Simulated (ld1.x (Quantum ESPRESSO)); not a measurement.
**Pb, PAW: a sweep of the radius of the local potential**

One potential is built and tested. Then the radius of the local potential is changed, to learn what it costs or gains.

The numbers are computed with ld1.x (Quantum ESPRESSO) 7.5 (PBE, fully relativistic, spin-unpolarised reference atom).

## 1. Starting point

The settings as typed:

* element: lead (Pb, Z = 82)
* type: PAW
* frozen core: [Xe] 4f14
* valence charge: 14
* reference configuration: 5d10 6s2 6p2
* partial waves: 6s (bound): rcut 1.75, rcutus 2.10 bohr; 6s channel at 0.05 Ry: rcut 1.75, rcutus 2.10 bohr; 6p (bound): rcut 1.75, rcutus 2.25 bohr; 6p channel at 0.4 Ry: rcut 1.75, rcutus 2.25 bohr; 5d (bound): rcut 1.80, rcutus 2.15 bohr; 5d channel at 0.15 Ry: rcut 1.80, rcutus 2.15 bohr
* local potential: all-electron potential smoothed inside 1.26 bohr (lloc = -1)
* core correction: Bessel-smoothed model core inside 1.95 bohr
* augmentation charge: GAUSS, radius 1.65 bohr

The nodes and maxima of the atom's own shells, from an earlier all-electron run, set the scale for the radii.

All-electron outer shells of the reference configuration (PBE, scalar-relativistic, ld1.x):

```tsv
shell	level (eV)	outermost node (bohr)	outermost maximum (bohr)
4f	-132.89	–	0.35
5p	-85.83	0.49	0.88
5d	-21.18	0.52	1.07
6s	-12.04	1.01	1.95
6p	-3.50	1.18	2.67
```

## 2. The first potential

Pb.in

```
 &input
   title='Pb', zed=82., rel=2, dft='PBE', iswitch=3,
   config='[Xe] 4f14 5d10 6s2 6p2', rel_dist='average',
   nld=5, rlderiv=2.45, eminld=-4.0, emaxld=5.0, deld=0.02
 /
 &inputp
   pseudotype=3, lpaw=.true., tm=.true., lloc=-1, rcloc=1.26,
   nlcc=.true., new_core_ps=.true., rcore=1.95,
   which_augfun='GAUSS', rmatch_augfun=1.65,
   file_pseudopw='Pb.UPF', file_wfcaegen='ae.wfc', file_wfcncgen='nc.wfc', file_beta='beta', file_chi='chi', file_wfcusgen='us.wfc'
 /
6
6S  1  0   2.00   0.00  1.75  2.10  0.0
6S  1  0   0.00   0.05  1.75  2.10  0.0
6P  2  1   2.00   0.00  1.75  2.25  0.0
6P  2  1   0.00   0.40  1.75  2.25  0.0
5D  3  2  10.00   0.00  1.80  2.15  0.0
5D  3  2   0.00   0.15  1.80  2.15  0.0
 &test
   configts(1)='5d10 6s2 6p2'
 /
```

On the command line:

```sh
ld1.x < Pb.in > Pb.out
```

What the program wrote to Pb.out (without the banner and most projector matrices):

```text
     Program LD1 v.7.5
     --------------------------- All-electron run ----------------------------

     Pb
     dirac relativistic calculation

     atomic number is 82.00
     dft =PBE   lsd =0 sic =0 latt =0  beta=0.20 tr2=1.0E-14
     Exchange-correlation= PBE
                           (   1   4   3   4   0   0   0)
     mesh =1281 r(mesh) =  98.81810 a.u. xmin = -7.00 dx = 0.01250
     1 Ry =  13.60569312 eV, c = 137.03599908

     n l j   nl                  e(Ry)          e(Ha)          e(eV)
     Spin orbit split results
     1 0 0.5 1S 1( 2.00)     -6466.5181     -3233.2590    -87981.4607
     2 0 0.5 2S 1( 2.00)     -1155.5614      -577.7807    -15722.2133
     2 1 0.5 2P 1( 2.00)     -1109.5520      -554.7760    -15096.2237
     2 1 1.5 2P 1( 4.00)      -948.5931      -474.2966    -12906.2667
     3 0 0.5 3S 1( 2.00)      -277.3509      -138.6755     -3773.5513
     3 1 0.5 3P 1( 2.00)      -256.6256      -128.3128     -3491.5685
     3 1 1.5 3P 1( 4.00)      -220.7118      -110.3559     -3002.9371
     4 0 0.5 4S 1( 2.00)       -62.7859       -31.3929      -854.2453
     4 1 0.5 4P 1( 2.00)       -53.8211       -26.9105      -732.2727
     4 1 1.5 4P 1( 4.00)       -45.0304       -22.5152      -612.6693
     3 2 1.5 3D 1( 4.00)      -186.7200       -93.3600     -2540.4549
     3 2 2.5 3D 1( 6.00)      -179.0797       -89.5398     -2436.5034
     5 0 0.5 5S 1( 2.00)       -10.5600        -5.2800      -143.6755
     5 1 0.5 5P 1( 2.00)        -7.5046        -3.7523      -102.1049
     5 1 1.5 5P 1( 4.00)        -5.8626        -2.9313       -79.7649
     4 2 1.5 4D 1( 4.00)       -30.4495       -15.2248      -414.2866
     4 2 2.5 4D 1( 6.00)       -28.8093       -14.4046      -391.9704
     4 3 2.5 4F 1( 6.00)        -9.9368        -4.9684      -135.1976
     4 3 3.5 4F 1( 8.00)        -9.5671        -4.7835      -130.1670
     5 2 1.5 5D 1( 4.00)        -1.6642        -0.8321       -22.6427
     5 2 2.5 5D 1( 6.00)        -1.4744        -0.7372       -20.0605
     6 0 0.5 6S 1( 2.00)        -0.8810        -0.4405       -11.9861
     6 1 0.5 6P 1( 0.67)        -0.3367        -0.1683        -4.5804
     6 1 1.5 6P 1( 1.33)        -0.2292        -0.1146        -3.1181
     Averaged results
     1 0     1S 1( 2.00)     -6466.5181     -3233.2590    -87981.4607
     2 0     2S 1( 2.00)     -1155.5614      -577.7807    -15722.2133
     2 1     2P 1( 6.00)     -1002.2461      -501.1230    -13636.2524
     3 0     3S 1( 2.00)      -277.3509      -138.6755     -3773.5513
     3 1     3P 1( 6.00)      -232.6831      -116.3415     -3165.8142
     4 0     4S 1( 2.00)       -62.7859       -31.3929      -854.2453
     4 1     4P 1( 6.00)       -47.9606       -23.9803      -652.5371
     3 2     3D 1(10.00)      -182.1358       -91.0679     -2478.0840
     5 0     5S 1( 2.00)       -10.5600        -5.2800      -143.6755
     5 1     5P 1( 6.00)        -6.4099        -3.2050       -87.2116
     4 2     4D 1(10.00)       -29.4654       -14.7327      -400.8969
     4 3     4F 1(14.00)        -9.7256        -4.8628      -132.3229
     5 2     5D 1(10.00)        -1.5503        -0.7752       -21.0934
     6 0     6S 1( 2.00)        -0.8810        -0.4405       -11.9861
     6 1     6P 1( 2.00)        -0.2650        -0.1325        -3.6056

     final scf error:  3.2E-15 reached in  28 iterations

     Etot =  -41857.142879 Ry,  -20928.571440 Ha, -569495.441018 eV

     Ekin =   48742.754780 Ry,   24371.377390 Ha,  663178.963509 eV
     Encl = -105966.267740 Ry,  -52983.133870 Ha,-1441744.520258 eV
     Eh   =   16146.837468 Ry,    8073.418734 Ha,  219688.915499 eV
     Exc  =    -780.467388 Ry,    -390.233694 Ha,  -10618.799767 eV

     normalization and overlap integrals

     s(1S/1S) =  1.000000  <r> =   0.0160  <r2> =    0.0004  r(max) =   0.0099
     s(2S/2S) =  1.000000  <r> =   0.0669  <r2> =    0.0054  r(max) =   0.0575
     s(2P/2P) =  1.000000  <r> =   0.0549  <r2> =    0.0038  r(max) =   0.0426
     s(2P/2P) =  1.000000  <r> =   0.0638  <r2> =    0.0050  r(max) =   0.0495
     s(3S/3S) =  1.000000  <r> =   0.1739  <r2> =    0.0347  r(max) =   0.1622
     s(3P/3P) =  1.000000  <r> =   0.1644  <r2> =    0.0316  r(max) =   0.1504
     s(3P/3P) =  1.000000  <r> =   0.1807  <r2> =    0.0379  r(max) =   0.1663
     s(4S/4S) =  1.000000  <r> =   0.3840  <r2> =    0.1666  r(max) =   0.3609
     s(4P/4P) =  1.000000  <r> =   0.3853  <r2> =    0.1691  r(max) =   0.3609
     s(4P/4P) =  1.000000  <r> =   0.4198  <r2> =    0.2003  r(max) =   0.3939
     s(3D/3D) =  1.000000  <r> =   0.1570  <r2> =    0.0289  r(max) =   0.1295
     s(3D/3D) =  1.000000  <r> =   0.1619  <r2> =    0.0306  r(max) =   0.1328
     s(5S/5S) =  1.000000  <r> =   0.8543  <r2> =    0.8180  r(max) =   0.7932
     s(5P/5P) =  1.000000  <r> =   0.9130  <r2> =    0.9401  r(max) =   0.8235
     s(5P/5P) =  1.000000  <r> =   1.0049  <r2> =    1.1398  r(max) =   0.9101
     s(4D/4D) =  1.000000  <r> =   0.4246  <r2> =    0.2083  r(max) =   0.3842
     s(4D/4D) =  1.000000  <r> =   0.4356  <r2> =    0.2191  r(max) =   0.3939
     s(4F/4F) =  1.000000  <r> =   0.4508  <r2> =    0.2435  r(max) =   0.3476
     s(4F/4F) =  1.000000  <r> =   0.4571  <r2> =    0.2503  r(max) =   0.3520
     s(5D/5D) =  1.000000  <r> =   1.2780  <r2> =    1.9026  r(max) =   1.0574
     s(5D/5D) =  1.000000  <r> =   1.3273  <r2> =    2.0574  r(max) =   1.0841
     s(6S/6S) =  1.000000  <r> =   2.3138  <r2> =    6.0886  r(max) =   1.9754
     s(6P/6P) =  1.000000  <r> =   3.0223  <r2> =   10.6588  r(max) =   2.4128
     s(6P/6P) =  1.000000  <r> =   3.5404  <r2> =   14.7121  r(max) =   2.7684

     ------------------------ End of All-electron run ------------------------

     --------------------- Generating PAW atomic setup --------------------

      Generating local potential from pseudized AE potential:
      Matching radius rcloc =   1.2600

      Local pseudo, rcloc= 1.275 Estimated cut-off energy=    15.52 Ry

      Computing core charge for nlcc:

       r > 1.95 : true rho core
      Core charge pseudized with two Bessel functions
      Integrated core pseudo-charge :   3.48

     Fully relativistic calculation: |psi|^2

     Wfc 6S LC norm =  0.99990049 SC norm =  0.00009659 missing  0.00000292
     Speed at rcutus      0.733 a.u.,  v/c =  0.005350,  (v/c)^2 =  0.00002862

     Wfc 6P LC norm =  0.99994432 SC norm =  0.00005547 missing  0.00000021
     Speed at rcutus      0.686 a.u.,  v/c =  0.005009,  (v/c)^2 =  0.00002509

     Wfc 6P LC norm =  0.99996064 SC norm =  0.00003439 missing  0.00000498
     Speed at rcutus      0.613 a.u.,  v/c =  0.004476,  (v/c)^2 =  0.00002003

     Wfc 5D LC norm =  0.99967505 SC norm =  0.00032489 missing  0.00000006
     Speed at rcutus      0.091 a.u.,  v/c =  0.000662,  (v/c)^2 =  0.00000044

     Wfc 5D LC norm =  0.99969708 SC norm =  0.00030204 missing  0.00000089
     Speed at rcutus      0.204 a.u.,  v/c =  0.001491,  (v/c)^2 =  0.00000222
      Wfc-us  6S rcutus= 2.103  Estimated cut-off energy=    10.34 Ry
      Wfc-us  6S rcutus= 2.103  Estimated cut-off energy=    11.89 Ry
      Wfc-us  6P rcutus= 2.267  Estimated cut-off energy=    14.39 Ry
      Wfc-us  6P rcutus= 2.267  Estimated cut-off energy=    13.94 Ry
      Wfc-us  6P rcutus= 2.267  Estimated cut-off energy=    15.52 Ry
      Wfc-us  6P rcutus= 2.267  Estimated cut-off energy=    14.70 Ry
      Wfc-us  5D rcutus= 2.156  Estimated cut-off energy=    26.15 Ry
      Wfc-us  5D rcutus= 2.156  Estimated cut-off energy=    26.01 Ry
      Wfc-us  5D rcutus= 2.156  Estimated cut-off energy=    45.68 Ry
      Wfc-us  5D rcutus= 2.156  Estimated cut-off energy=    45.05 Ry

     Required augmentation: GAUSS   radius:    1.650000
     Message from routine us2paw:
     GAUSS augmentation functions are ususally harder than BESSEL; use BESSEL instead unless you have discontinuity in local potential

     Estimated PAW energy = -877.870620 Ryd

     The PAW screened D coefficients
     3.23505     2.74059     0.00000     0.00000     0.00000     0.00000
     0.00000     0.00000     0.00000     0.00000
     2.74059     2.32544     0.00000     0.00000     0.00000     0.00000
     0.00000     0.00000     0.00000     0.00000
     0.00000     0.00000     0.81257     0.00000     0.85492     0.00000
     0.00000     0.00000     0.00000     0.00000
     0.00000     0.00000     0.00000     0.34849     0.00000     0.46560
     0.00000     0.00000     0.00000     0.00000
     0.00000     0.00000     0.85492     0.00000     0.90127     0.00000
     0.00000     0.00000     0.00000     0.00000
     0.00000     0.00000     0.00000     0.46560     0.00000     0.62194
     0.00000     0.00000     0.00000     0.00000
     0.00000     0.00000     0.00000     0.00000     0.00000     0.00000
    -0.98296     0.00000     1.04094     0.00000
     0.00000     0.00000     0.00000     0.00000     0.00000     0.00000
     0.00000    -0.74757     0.00000     0.86459
     0.00000     0.00000     0.00000     0.00000     0.00000     0.00000
     1.04094     0.00000     1.31151     0.00000
     0.00000     0.00000     0.00000     0.00000     0.00000     0.00000
     0.00000     0.86459     0.00000     1.07426

     The PAW descreened D coefficients (US)
    -0.26278    -0.22410     0.00000     0.00000     0.00000     0.00000
     0.00000     0.00000     0.00000     0.00000
    -0.22410    -0.18717     0.00000     0.00000     0.00000     0.00000
     0.00000     0.00000     0.00000     0.00000
     0.00000     0.00000    -0.28154     0.00000    -0.31793     0.00000
     0.00000     0.00000     0.00000     0.00000
     0.00000     0.00000     0.00000     0.17926     0.00000     0.17679
     0.00000     0.00000     0.00000     0.00000
     0.00000     0.00000    -0.31793     0.00000    -0.35353     0.00000
     0.00000     0.00000     0.00000     0.00000
     0.00000     0.00000     0.00000     0.17679     0.00000     0.16241
     0.00000     0.00000     0.00000     0.00000
     0.00000     0.00000     0.00000     0.00000     0.00000     0.00000
    10.23393     0.00000    -1.00611     0.00000
     0.00000     0.00000     0.00000     0.00000     0.00000     0.00000
     0.00000     9.37518     0.00000     0.15088
     0.00000     0.00000     0.00000     0.00000     0.00000     0.00000
    -1.00611     0.00000   -13.87002     0.00000
     0.00000     0.00000     0.00000     0.00000     0.00000     0.00000
     0.00000     0.15088     0.00000    -9.01439

     ------------------- End of pseudopotential generation -------------------

     [... the all-electron block is printed once more ...]


     Computing logarithmic derivative in   2.45850
     Computing logarithmic derivative in   2.45850
     Computing the partial wave expansion
     R is outside the sphere for l=    0 j= 0.50
     R is outside the sphere for l=    0 j= 0.50
     R is outside the sphere for l=    1 j= 0.50
     R is outside the sphere for l=    1 j= 0.50
     R is outside the sphere for l=    1 j= 1.50
     R is outside the sphere for l=    1 j= 1.50
     R is outside the sphere for l=    2 j= 1.50
     R is outside the sphere for l=    2 j= 1.50
     R is outside the sphere for l=    2 j= 2.50
     R is outside the sphere for l=    2 j= 2.50

     ---------------------- Testing the pseudopotential ----------------------

     Pb
     dirac relativistic calculation

     atomic number is 82.00   valence charge is 14.00
     dft = SLA  PW   PBX  PBC   lsd =0 sic =0 latt =0  beta=0.20 tr2=1.0E-14
     mesh =1281 r(mesh) =  98.81810 xmin = -7.00 dx = 0.01250

     n l  j  nl             e AE (Ry)       e PS (Ry)    De AE-PS (Ry)
     3 2 1.5 5D   1( 4.00)       -1.66421       -1.66421       -0.00000
     3 2 2.5 5D   1( 6.00)       -1.47442       -1.47442        0.00000
     1 0 0.5 6S   1( 2.00)       -0.88096       -0.88097        0.00000
     2 1 0.5 6P   1( 0.67)       -0.33665       -0.33665       -0.00000
     2 1 1.5 6P   1( 1.33)       -0.22918       -0.22918        0.00000

     eps = 2.8E-15  iter =  4

     Etot =  -41857.142879 Ry,  -20928.571440 Ha, -569495.441018 eV
     Etotps =  -877.870624 Ry,    -438.935312 Ha,  -11944.038312 eV

     Ekin =     262.498942 Ry,     131.249471 Ha,    3571.480045 eV
     Encl =    -466.728831 Ry,    -233.364416 Ha,   -6350.169251 eV
     Ehrt =     106.826675 Ry,      53.413338 Ha,    1453.450960 eV
     Ecxc =    -780.467410 Ry,    -390.233705 Ha,  -10618.800067 eV
     (Ecc =      -3.679118 Ry,      -1.839559 Ha,     -50.056953 eV)

     ---------------------- End of pseudopotential test ----------------------
```

Wall time 3.5 s (1 thread, shared host). This counts the later configuration tests of the new file too.

(Continued in part 2 of 3.)
